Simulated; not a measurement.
**Cs3La: what a guessed cell relaxes into**

Where does this trial cell of Cs3La go when cell and atoms are let free?

Method: DFT PBE, scalar-relativistic, plane waves, PAW.

## Step 1: Starting point

It takes space group P6_3/mcm (No. 193, hexagonal). The conventional cell has a = 7.724 Å, b = 7.724 Å, c = 7.170 Å, α = 90.00°, β = 90.00°, γ = 120.00°. Cs (site symmetry m2m) is surrounded by 2 La at 3.02 Å. Around La (site symmetry -3m) lie 6 Cs at 3.02 Å.

As a file:

```
CELL_PARAMETERS angstrom
7.72385 0.00000 0.00000
-3.86192 6.68905 0.00000
0.00000 0.00000 7.16950
ATOMIC_POSITIONS crystal
Cs 0.31500 0.00000 0.25000
Cs 0.31500 0.31500 0.75000
Cs 0.00000 0.31500 0.25000
Cs 0.68500 0.00000 0.75000
Cs 0.68500 0.68500 0.25000
Cs 0.00000 0.68500 0.75000
La 0.00000 0.00000 0.00000
La 0.00000 0.00000 0.50000
```

The cell is invented: species swapped into a database cell of TiCl3 (P6_3/mcm, No. 193), with La on the Ti sites and Cs on the Cl sites. The dimensions are guesses.

## Step 2: The guess as it stands, on a coarse mesh

File input.yaml:

```yaml
crystal:
  lattice:
    - [7.72384821, 0.0, 0.0]
    - [-3.86192411, 6.68904877, 0.0]
    - [0.0, 0.0, 7.1695049]
  atoms:
    - { symbol: Cs, position: [0.315, 0.0, 0.25] }
    - { symbol: Cs, position: [0.315, 0.315, 0.75] }
    - { symbol: Cs, position: [0.0, 0.315, 0.25] }
    - { symbol: Cs, position: [0.685, 0.0, 0.75] }
    - { symbol: Cs, position: [0.685, 0.685, 0.25] }
    - { symbol: Cs, position: [0.0, 0.685, 0.75] }
    - { symbol: La, position: [0.0, 0.0, 0.0] }
    - { symbol: La, position: [0.0, 0.0, 0.5] }
basis:
  ecutwfc: 420
kpoints:
  mp_grid: { grid: [3, 3, 4] }
hamiltonian:
  xc: pbe
scf:
  occupations: { method: gaussian, width: 0.1 }
  lower_state_search: "off"
output:
  forces: true
  stress: true
  eigenvalues: true
```

Launch:

```console
> dft run input.yaml --threads 1 --pin off --max-ram 2560MiB --backend cpu --events-out ev --progress --plain --runs-dir out
```

The program printed, shortened:

```text
[...]
SCF converged after 9 iterations
Free energy (F): -46514.709314 eV
[...]
E sigma→0 (E₀):  -46514.675852 eV
Entropy (-TS):   -0.066922 eV (-8.365 meV/atom)
Fermi energy:    8.002026 eV
[...]
--- Forces (eV/Å), atoms counted from 1 ---
  atom   1  Cs     1.83333111     0.00000000     0.00000000
  atom   2  Cs     0.91666556     1.58771132     0.00000000
  atom   3  Cs    -0.91666556     1.58771132     0.00000000
  atom   4  Cs    -1.83333111    -0.00000000     0.00000000
  atom   5  Cs    -0.91666556    -1.58771132     0.00000000
  atom   6  Cs     0.91666556    -1.58771132     0.00000000
  atom   7  La     0.00000000    -0.00000000    -0.00000000
  atom   8  La     0.00000000    -0.00000000     0.00000000
[...]
--- Stress (GPa, compression-positive) ---
        6.436541      -0.000000       0.000000
       -0.000000       6.436541       0.000000
        0.000000       0.000000       7.248370
  P = ⅓ Tr σ = 6.7072 GPa (67.072 kbar)
--- Band table (eV; the first three rows and the last of 9) ---
[...]
```

It took 17 s on 1 thread of Arm Neoverse V1, shared host; peak memory 0.6 GiB.

The probe gives pressure 6.7 GPa, largest force 1.83 eV/Å, gap on this mesh none (metal). A guess like this is first relaxed loosely on the coarse mesh.

(Part 1 of 4 ends here.)
